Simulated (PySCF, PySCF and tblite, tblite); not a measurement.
# C₆H₁₁F: conformers and averaged spectra

Which conformers does C₆H₁₁F (`FC1CCCCC1`) populate, and what do their averaged NMR parameters look like?

Programs: PySCF 2.14.0 with density-fitted response routines of our own, and tblite 0.8.0. All values are computed, except where a source is named. Atoms count from 0 throughout.

## 1. The molecule as given

18 atoms, charge 0, multiplicity 1; geometry from: MMFF94s geometry.

Bonds of the start (Å): C1–C2 1.53, C1–C6 1.52, C1–H7 1.11, C2–C3 1.51, C2–H8 1.10, C2–H9 1.08, C3–C4 1.52, C3–H10 1.10, C3–H11 1.11, C4–C5 1.53, C4–H12 1.09, C4–H13 1.11, C5–C6 1.53, C5–H14 1.10, C5–H15 1.09, C6–H16 1.10, C6–H17 1.09, F0–C1 1.35.

## 2. GFN2-xTB relaxation, conformer 1

What the job is given:

```
{"job": {"xc": "GFN2-xTB", "basis": "xTB", "kind": "relax"}, "charge": 0, "multiplicity": 1}
F      0.683000     2.615400    -0.041500
C      0.355500     1.364200     0.360600
C      1.408600     0.389500    -0.179200
C      1.036200    -1.047900     0.118700
C     -0.371700    -1.399600    -0.349400
C     -1.416100    -0.424200     0.189000
C     -1.041700     1.026600    -0.122100
H      0.394600     1.361500     1.470000
H      1.492200     0.530000    -1.266100
H      2.380000     0.632600     0.238500
H      1.760000    -1.728900    -0.345900
H      1.097000    -1.227000     1.211100
H     -0.631400    -2.418100    -0.043900
H     -0.389200    -1.375100    -1.456000
H     -1.498200    -0.545100     1.279600
H     -2.396400    -0.653000    -0.222700
H     -1.764900     1.708400     0.346500
H     -1.106100     1.196900    -1.199000
```

Started as:

```console
$ OMP_NUM_THREADS=1 python ens_run.py task.json out
```

This one command runs the whole study; its stages follow in the order run.

The program printed:

```text
step      E/eV     max force
  0    -631.64974    1.174
  1    -631.68764    0.188
  2    -631.69044    0.134
  3    -631.69312    0.110
  4    -631.69455    0.108
  5    -631.69654    0.115
  6    -631.69781    0.091
  7    -631.69904    0.112
  8    -631.70036    0.101
  9    -631.70198    0.116
 10    -631.70357    0.103
 11    -631.70507    0.096
 12    -631.70654    0.111
 13    -631.70791    0.092
 14    -631.70878    0.073
 15    -631.70911    0.032
 16    -631.70911    0.032
 17    -631.70919    0.028
 18    -631.70937    0.023
 19    -631.70942    0.022
 20    -631.70955    0.018
 21    -631.70961    0.018
 22    -631.70966    0.015
 23    -631.70971    0.014
 24    -631.70976    0.012
 25    -631.70979    0.013
 26    -631.70981    0.010
 27    -631.70982    0.006
 28    -631.70983    0.006
 29    -631.70983    0.005
 30    -631.70984    0.005
 31    -631.70984    0.005
 32    -631.70985    0.007
 33    -631.70985    0.007
 34    -631.70986    0.005
 35    -631.70986    0.005
 36    -631.70986    0.005
 37    -631.70987    0.008
 38    -631.70987    0.009
 39    -631.70988    0.005
 40    -631.70988    0.002
```

Relaxing gained 0.060 eV and moved the atoms by 0.05 Å on average (rms).

GFN2-xTB relaxation, conformer 2:

What the job is given:

```
{"job": {"xc": "GFN2-xTB", "basis": "xTB", "kind": "relax"}, "charge": 0, "multiplicity": 1}
F      1.810100    -0.104400     1.240900
C      1.463800     0.036200    -0.083300
C      0.661700     1.304700    -0.232500
C     -0.700300     1.215300     0.459000
C     -1.477700    -0.028600     0.027000
C     -0.663000    -1.302400     0.200200
C      0.694800    -1.205900    -0.505100
H      2.410800     0.111200    -0.632200
H      1.212900     2.151900     0.183600
H      0.490300     1.508900    -1.297600
H     -0.547500     1.164800     1.551100
H     -1.292400     2.105800     0.265400
H     -1.759700     0.081300    -1.026100
H     -2.405100    -0.103200     0.587100
H     -1.221300    -2.150700    -0.184500
H     -0.503400    -1.481600     1.285600
H      0.540200    -1.185800    -1.583500
H      1.277100    -2.111400    -0.266900
```

The program printed:

```text
step      E/eV     max force
  0    -631.62427    0.964
  1    -631.65384    0.230
  2    -631.65799    0.129
  3    -631.66115    0.128
  4    -631.66274    0.119
  5    -631.66452    0.082
  6    -631.66545    0.079
  7    -631.66635    0.081
  8    -631.66738    0.107
  9    -631.66867    0.104
 10    -631.66995    0.090
 11    -631.67107    0.094
 12    -631.67204    0.069
 13    -631.67293    0.077
 14    -631.67366    0.069
 15    -631.67418    0.055
 16    -631.67456    0.053
 17    -631.67487    0.040
 18    -631.67487    0.040
 19    -631.67499    0.033
 20    -631.67514    0.022
 21    -631.67519    0.022
 22    -631.67532    0.021
 23    -631.67538    0.021
 24    -631.67545    0.023
 25    -631.67552    0.022
 26    -631.67558    0.017
 27    -631.67561    0.014
 28    -631.67563    0.013
 29    -631.67566    0.012
 30    -631.67568    0.010
 31    -631.67570    0.011
 32    -631.67571    0.010
 33    -631.67572    0.009
 34    -631.67574    0.011
 35    -631.67576    0.010
 36    -631.67577    0.008
 37    -631.67579    0.009
 38    -631.67580    0.009
 39    -631.67582    0.010
 40    -631.67583    0.009
 41    -631.67584    0.006
 42    -631.67585    0.006
 43    -631.67585    0.006
 44    -631.67586    0.005
 45    -631.67586    0.004
```

The energy fell by 0.052 eV, and the atoms moved 0.05 Å (root mean square).

## 3. DFT optimisation, start 1: PBE0-D3(BJ)/def2-SVP

What the job is given:

```
{"job": {"kind": "geom", "xc": "PBE0", "basis": "def2-SVP", "d3": "d3bj", "grid": 1, "maxiter": 40}, "charge": 0, "multiplicity": 1}
F      0.685174     2.640561     0.025695
C      0.356973     1.339841     0.376322
C      1.393162     0.385621    -0.203745
C      1.025496    -1.053454     0.145505
C     -0.371074    -1.389945    -0.370022
C     -1.400617    -0.423815     0.209686
C     -1.039330     1.016720    -0.140133
H      0.379631     1.316438     1.474349
H      1.416401     0.514028    -1.288065
H      2.380875     0.636973     0.186994
H      1.759266    -1.734031    -0.289522
H      1.051768    -1.180947     1.230309
H     -0.629746    -2.414834    -0.097746
H     -0.381617    -1.319526    -1.459820
H     -1.431501    -0.535712     1.296091
H     -2.393317    -0.656813    -0.179052
H     -1.759752     1.711646     0.295129
H     -1.050552     1.153568    -1.223633
```

The program printed:

```text
step      E/eV     max force
  0     -9102.41044   0.7846
  1     -9102.45300   0.1499
  2     -9102.45416   0.0071
```

Wall time 27 s (1 thread of Arm Neoverse V2, shared host); peak memory 0.63 GiB.

The energy fell by 0.044 eV, and the atoms moved 0.03 Å (root mean square).

## 4. DFT optimisation, start 2: PBE0-D3(BJ)/def2-SVP

What the job is given:

```
{"job": {"kind": "geom", "xc": "PBE0", "basis": "def2-SVP", "d3": "d3bj", "grid": 1, "maxiter": 40}, "charge": 0, "multiplicity": 1}
F      1.824776    -0.102933     1.255030
C      1.454980     0.031437    -0.074327
C      0.635268     1.307332    -0.238231
C     -0.703494     1.193347     0.486757
C     -1.479437    -0.022407    -0.009620
C     -0.663681    -1.289730     0.224863
C      0.675507    -1.207442    -0.503616
H      2.400674     0.105296    -0.629393
H      1.204656     2.150798     0.156880
H      0.473081     1.471365    -1.305130
H     -0.518659     1.090427     1.557760
H     -1.283593     2.104463     0.329155
H     -1.689439     0.086759    -1.076711
H     -2.433867    -0.093172     0.515242
H     -1.214952    -2.165934    -0.121344
H     -0.478405    -1.406713     1.294369
H      0.515072    -1.150296    -1.581791
H      1.272754    -2.096282    -0.291548
```

The program printed:

```text
step      E/eV     max force
  0     -9102.42223   0.7583
  1     -9102.46232   0.1698
  2     -9102.46347   0.0132
```

Run time: 27 s. Hardware: 1 thread of Arm Neoverse V2, shared host; peak memory 0.63 GiB.

Gain 0.041 eV; displacement 0.03 Å root mean square.

## 5. Shieldings, conformer 1: PBE0/pcSseg-1 in chloroform

What the job is given:

```
{"job": {"xc": "PBE0", "basis": "pcSseg-1", "solvent": "chloroform", "kind": "nmr", "pop": true}, "charge": 0, "multiplicity": 1}
F      0.687045     2.641260    -0.002168
C      0.359702     1.350993     0.365110
C      1.393023     0.391389    -0.190721
C      1.030529    -1.054506     0.133606
C     -0.372947    -1.399306    -0.354992
C     -1.406117    -0.422196     0.197402
C     -1.036108     1.022121    -0.126901
H      0.378012     1.311532     1.471523
H      1.432546     0.536215    -1.284644
H      2.387574     0.654114     0.203017
H      1.774507    -1.737071    -0.306668
H      1.081747    -1.207939     1.226933
H     -0.633615    -2.432537    -0.074631
H     -0.391877    -1.361248    -1.459183
H     -1.471546    -0.545539     1.293763
H     -2.408615    -0.652077    -0.196768
H     -1.757491     1.728861     0.312891
H     -1.055129     1.182253    -1.219227
```

The program printed:

```text
coarse grid: 14424 points
cycle   1  E = -334.5950025473  dE =  7.077e-01  |g| = 5.250e-01  |ddm| = 3.572e+00
cycle   2  E = -334.5764115152  dE =  1.859e-02  |g| = 6.501e-01  |ddm| = 8.661e-01
cycle   3  E = -334.6507513896  dE = -7.434e-02  |g| = 4.452e-02  |ddm| = 4.769e-01
cycle   4  E = -334.6509724746  dE = -2.211e-04  |g| = 2.725e-02  |ddm| = 4.474e-02
cycle   5  E = -334.6511236360  dE = -1.512e-04  |g| = 5.135e-03  |ddm| = 2.457e-02
cycle   6  E = -334.6511290318  dE = -5.396e-06  |g| = 9.375e-04  |ddm| = 5.020e-03
final grid: 137944 points
cycle   7  E = -334.7018456066  dE = -4.779e-05  |g| = 9.000e-03  |ddm| = 2.740e-02
cycle   8  E = -334.7018316042  dE =  1.400e-05  |g| = 1.227e-02  |ddm| = 1.721e-02
cycle   9  E = -334.7018655325  dE = -3.393e-05  |g| = 9.527e-04  |ddm| = 9.582e-03
cycle  10  E = -334.7018656664  dE = -1.339e-07  |g| = 3.008e-04  |ddm| = 9.235e-04
cycle  11  E = -334.7018656798  dE = -1.343e-08  |g| = 4.498e-05  |ddm| = 2.139e-04
cycle  12  E = -334.7018656802  dE = -4.018e-10  |g| = 1.226e-05  |ddm| = 4.738e-05
converged SCF energy = -334.7018656802

GIAO shielding tensors (ppm)
atom      isotropic    diamagn.    paramagn.     s11        s22        s33       span
  0 F      375.593     472.288     -96.695    357.455    372.004    397.321     39.865
  1 C       92.343     244.624    -152.282     56.741     71.968    148.320     91.579
  2 C      149.344     247.834     -98.490    139.927    149.227    158.878     18.951
  3 C      158.498     247.230     -88.731    151.428    154.692    169.375     17.948
  4 C      157.537     246.783     -89.246    153.409    157.928    161.274      7.866
  5 C      158.493     247.231     -88.738    151.407    154.688    169.384     17.977
  6 C      149.372     247.830     -98.458    139.956    149.284    158.876     18.921
  7 H       26.973      30.062      -3.089     23.860     27.911     29.148      5.288
  8 H       30.032      30.336      -0.304     27.118     28.366     34.610      7.492
  9 H       29.279      29.222       0.057     24.947     27.596     35.293     10.346
 10 H       29.577      29.094       0.483     24.431     27.442     36.859     12.428
 11 H       30.073      30.300      -0.228     26.149     28.153     35.916      9.767
 12 H       29.801      29.234       0.567     25.073     27.528     36.803     11.730
 13 H       30.239      30.270      -0.031     26.533     28.070     36.115      9.581
 14 H       30.074      30.302      -0.228     26.148     28.155     35.917      9.769
 15 H       29.577      29.093       0.484     24.430     27.442     36.857     12.427
 16 H       29.277      29.209       0.068     24.945     27.587     35.298     10.353
 17 H       30.031      30.327      -0.296     27.112     28.360     34.619      7.508
```

It took 26 s on 1 thread of Arm Neoverse V2, shared host; peak memory 1 GiB.

Key values: HOMO -8.38 eV, LUMO 1.51 eV; dipole 2.37 D.

The fields below are evaluated on a grid from the run's orbitals.

Frontier orbitals at PBE0/pcSseg-1, with the share of their density that lies nearest to each atom:

```csv
orbital,energy (eV),lies on
HOMO,-8.38,"C1 13 %; F0 10 %; C2, C4, C6 about 9 % each"
LUMO,1.51,"5 H atoms about 10 % each; H9, H16 about 7 % each"
```

ELF in a plane through or near 8 of the atoms.

Values, 10 rows by 14 columns:
```
0.00 0.00 0.00 0.00 0.00 0.00 0.00 0.00 0.00 0.00 0.00 0.00 0.00 0.00
0.00 0.00 0.00 0.00 0.00 0.03 0.01 0.00 0.02 0.01 0.00 0.00 0.00 0.00
0.00 0.00 0.00 0.00 0.90 0.99 0.82 0.08 0.97 0.97 0.16 0.00 0.00 0.00
0.00 0.00 0.00 0.01 0.31 0.94 0.63 0.72 0.63 0.69 0.02 0.00 0.00 0.00
0.00 0.00 0.28 0.73 0.18 0.86 0.67 0.71 0.71 0.48 0.76 0.73 0.00 0.00
0.00 0.00 0.47 0.87 0.72 0.19 0.63 0.12 0.74 0.70 1.00 0.99 0.02 0.00
0.00 0.00 0.07 0.26 0.04 0.63 0.17 0.73 0.31 0.27 0.06 0.05 0.00 0.00
0.00 0.00 0.00 0.01 0.93 1.00 0.89 0.24 0.98 0.98 0.15 0.00 0.00 0.00
0.00 0.00 0.00 0.00 0.17 0.72 0.17 0.01 0.51 0.45 0.01 0.00 0.00 0.00
0.00 0.00 0.00 0.00 0.00 0.00 0.00 0.00 0.00 0.00 0.00 0.00 0.00 0.00
```
The map spans 10.6 Å across and 9.5 Å up, centred on the molecule. Atoms in the plane (x, y in Å): C1 (-1.4, 0.0), C3 (0.7, -1.3), C5 (0.8, 1.3), H9 (-1.3, -2.1), H10 (1.2, -2.2), H12 (2.5, 0.0), H15 (1.3, 2.2), H16 (-1.2, 2.1).

On the surface of density 0.002 e/bohr³ the electrostatic potential runs from -1.33 V near F0 to 0.74 V near H7.

## 6. Single-point energy, conformer 1: B3LYP/def2-TZVP in chloroform

The job, as its differences from that of step 5:

```diff
@@ -1,2 +1,2 @@
-{"job": {"xc": "PBE0", "basis": "pcSseg-1", "solvent": "chloroform", "kind": "nmr", "pop": true}, "charge": 0, "multiplicity": 1}
+{"job": {"xc": "B3LYP", "basis": "def2-TZVP", "solvent": "chloroform", "kind": "sp"}, "charge": 0, "multiplicity": 1}
 F      0.687045     2.641260    -0.002168
```

The program printed:

```text
coarse grid: 14424 points
cycle   1  E = -335.1821595828  dE =  6.446e-01  |g| = 6.184e-01  |ddm| = 3.006e+00
cycle   2  E = -335.1287381122  dE =  5.342e-02  |g| = 8.485e-01  |ddm| = 2.297e+00
cycle   3  E = -335.2593089612  dE = -1.306e-01  |g| = 6.592e-02  |ddm| = 1.592e+00
cycle   4  E = -335.2597498630  dE = -4.409e-04  |g| = 4.028e-02  |ddm| = 8.603e-02
cycle   5  E = -335.2600520862  dE = -3.022e-04  |g| = 9.298e-03  |ddm| = 4.435e-02
cycle   6  E = -335.2600705624  dE = -1.848e-05  |g| = 1.351e-03  |ddm| = 8.248e-03
cycle   7  E = -335.2600709150  dE = -3.527e-07  |g| = 4.630e-04  |ddm| = 1.249e-03
final grid: 137944 points
cycle   8  E = -335.2550937261  dE = -9.579e-05  |g| = 7.148e-03  |ddm| = 8.748e-02
cycle   9  E = -335.2550826375  dE =  1.109e-05  |g| = 1.022e-02  |ddm| = 1.398e-02
cycle  10  E = -335.2551051174  dE = -2.248e-05  |g| = 1.038e-03  |ddm| = 8.690e-03
cycle  11  E = -335.2551052638  dE = -1.463e-07  |g| = 3.950e-04  |ddm| = 2.015e-03
cycle  12  E = -335.2551052891  dE = -2.531e-08  |g| = 8.345e-05  |ddm| = 6.370e-04
cycle  13  E = -335.2551052905  dE = -1.393e-09  |g| = 1.212e-05  |ddm| = 7.958e-05
cycle  14  E = -335.2551052905  dE = -2.512e-11  |g| = 4.510e-06  |ddm| = 1.418e-05
converged SCF energy = -335.2551052905
```

Wall time 24 s (1 thread of Arm Neoverse V2, shared host); peak memory 1.1 GiB.

In short: HOMO -8.13 eV, LUMO 0.94 eV; dipole 2.42 D.

## 7. Shieldings, conformer 2: PBE0/pcSseg-1 in chloroform

What the job is given:

```
{"job": {"xc": "PBE0", "basis": "pcSseg-1", "solvent": "chloroform", "kind": "nmr", "pop": false}, "charge": 0, "multiplicity": 1}
F      1.781317    -0.106299     1.276066
C      1.455160     0.030873    -0.067496
C      0.644499     1.303642    -0.235894
C     -0.703013     1.205282     0.472283
C     -1.482212    -0.025703     0.018588
C     -0.662883    -1.298593     0.208383
C      0.684377    -1.203751    -0.500693
H      2.407657     0.104734    -0.621430
H      1.230251     2.155627     0.144130
H      0.495728     1.474095    -1.316732
H     -0.524106     1.142736     1.558924
H     -1.288439     2.122704     0.301256
H     -1.745462     0.082793    -1.049820
H     -2.435335    -0.098817     0.566690
H     -1.219560    -2.178360    -0.151674
H     -0.482029    -1.457958     1.284677
H      0.537141    -1.149323    -1.593726
H      1.298150    -2.097366    -0.305187
```

The program printed:

```text
coarse grid: 14424 points
cycle   1  E = -334.5916546855  dE =  7.021e-01  |g| = 5.381e-01  |ddm| = 3.580e+00
cycle   2  E = -334.5656986530  dE =  2.596e-02  |g| = 6.907e-01  |ddm| = 8.797e-01
cycle   3  E = -334.6507732713  dE = -8.507e-02  |g| = 4.964e-02  |ddm| = 5.009e-01
cycle   4  E = -334.6510805882  dE = -3.073e-04  |g| = 2.721e-02  |ddm| = 4.859e-02
cycle   5  E = -334.6512260400  dE = -1.455e-04  |g| = 5.863e-03  |ddm| = 2.448e-02
cycle   6  E = -334.6512330478  dE = -7.008e-06  |g| = 8.850e-04  |ddm| = 5.628e-03
final grid: 137944 points
cycle   7  E = -334.7019450613  dE = -4.729e-05  |g| = 8.980e-03  |ddm| = 2.991e-02
cycle   8  E = -334.7019318426  dE =  1.322e-05  |g| = 1.207e-02  |ddm| = 1.694e-02
cycle   9  E = -334.7019649034  dE = -3.306e-05  |g| = 8.224e-04  |ddm| = 9.333e-03
cycle  10  E = -334.7019649990  dE = -9.562e-08  |g| = 3.184e-04  |ddm| = 7.959e-04
cycle  11  E = -334.7019650143  dE = -1.524e-08  |g| = 4.453e-05  |ddm| = 2.302e-04
cycle  12  E = -334.7019650147  dE = -3.962e-10  |g| = 8.826e-06  |ddm| = 4.909e-05
converged SCF energy = -334.7019650147

GIAO shielding tensors (ppm)
atom      isotropic    diamagn.    paramagn.     s11        s22        s33       span
  0 F      393.816     476.677     -82.861    333.773    421.057    426.617     92.843
  1 C       95.573     242.894    -147.321     59.283     76.126    151.310     92.027
  2 C      151.437     247.791     -96.354    141.598    153.968    158.745     17.147
  3 C      162.186     246.020     -83.834    153.871    159.477    173.211     19.340
  4 C      156.798     246.245     -89.447    153.099    157.569    159.725      6.626
  5 C      162.197     246.028     -83.831    153.873    159.506    173.213     19.341
  6 C      151.427     247.783     -96.356    141.599    153.920    158.761     17.162
  7 H       26.528      29.013      -2.485     23.495     25.433     30.655      7.160
  8 H       29.353      29.097       0.257     25.179     27.147     35.733     10.553
  9 H       29.978      30.195      -0.218     26.920     27.451     35.562      8.641
 10 H       29.612      30.029      -0.417     26.172     27.981     34.684      8.513
 11 H       29.868      29.037       0.832     24.772     27.646     37.188     12.416
 12 H       30.088      30.029       0.059     26.236     28.246     35.781      9.545
 13 H       29.664      29.032       0.633     24.951     27.426     36.617     11.666
 14 H       29.869      29.040       0.829     24.774     27.645     37.189     12.416
 15 H       29.615      30.035      -0.420     26.176     27.985     34.683      8.508
 16 H       29.980      30.195      -0.216     26.922     27.453     35.564      8.641
 17 H       29.353      29.097       0.256     25.178     27.148     35.733     10.555
```

Wall time 20 s (1 thread of Arm Neoverse V2, shared host); peak memory 1.1 GiB.

In short: HOMO -8.40 eV, LUMO 1.45 eV; dipole 2.08 D.

## 8. Single-point energy, conformer 2: B3LYP/def2-TZVP in chloroform

The job, as its differences from that of step 7:

```diff
@@ -1,2 +1,2 @@
-{"job": {"xc": "PBE0", "basis": "pcSseg-1", "solvent": "chloroform", "kind": "nmr", "pop": false}, "charge": 0, "multiplicity": 1}
+{"job": {"xc": "B3LYP", "basis": "def2-TZVP", "solvent": "chloroform", "kind": "sp"}, "charge": 0, "multiplicity": 1}
 F      1.781317    -0.106299     1.276066
```

The program printed:

```text
coarse grid: 14424 points
cycle   1  E = -335.1775989308  dE =  6.396e-01  |g| = 6.326e-01  |ddm| = 3.051e+00
cycle   2  E = -335.1102895269  dE =  6.731e-02  |g| = 9.002e-01  |ddm| = 1.466e+00
cycle   3  E = -335.2586040915  dE = -1.483e-01  |g| = 7.490e-02  |ddm| = 9.421e-01
cycle   4  E = -335.2592879049  dE = -6.838e-04  |g| = 4.042e-02  |ddm| = 8.067e-02
cycle   5  E = -335.2595831187  dE = -2.952e-04  |g| = 1.039e-02  |ddm| = 3.843e-02
cycle   6  E = -335.2596056513  dE = -2.253e-05  |g| = 1.588e-03  |ddm| = 9.800e-03
cycle   7  E = -335.2596061807  dE = -5.295e-07  |g| = 4.464e-04  |ddm| = 1.325e-03
final grid: 137944 points
cycle   8  E = -335.2542178971  dE = -1.005e-04  |g| = 7.056e-03  |ddm| = 8.871e-02
cycle   9  E = -335.2542075660  dE =  1.033e-05  |g| = 1.012e-02  |ddm| = 1.280e-02
cycle  10  E = -335.2542284054  dE = -2.084e-05  |g| = 8.915e-04  |ddm| = 8.011e-03
cycle  11  E = -335.2542285066  dE = -1.012e-07  |g| = 3.745e-04  |ddm| = 1.048e-03
cycle  12  E = -335.2542285311  dE = -2.453e-08  |g| = 9.441e-05  |ddm| = 3.705e-04
cycle  13  E = -335.2542285329  dE = -1.784e-09  |g| = 9.170e-06  |ddm| = 8.661e-05
cycle  14  E = -335.2542285329  dE = -1.410e-11  |g| = 3.847e-06  |ddm| = 9.533e-06
converged SCF energy = -335.2542285329
```

Wall time 24 s (1 thread of Arm Neoverse V2, shared host); peak memory 1.1 GiB.

In short: HOMO -8.14 eV, LUMO 0.86 eV; dipole 2.09 D.

(Continued in part 2 of 2.)
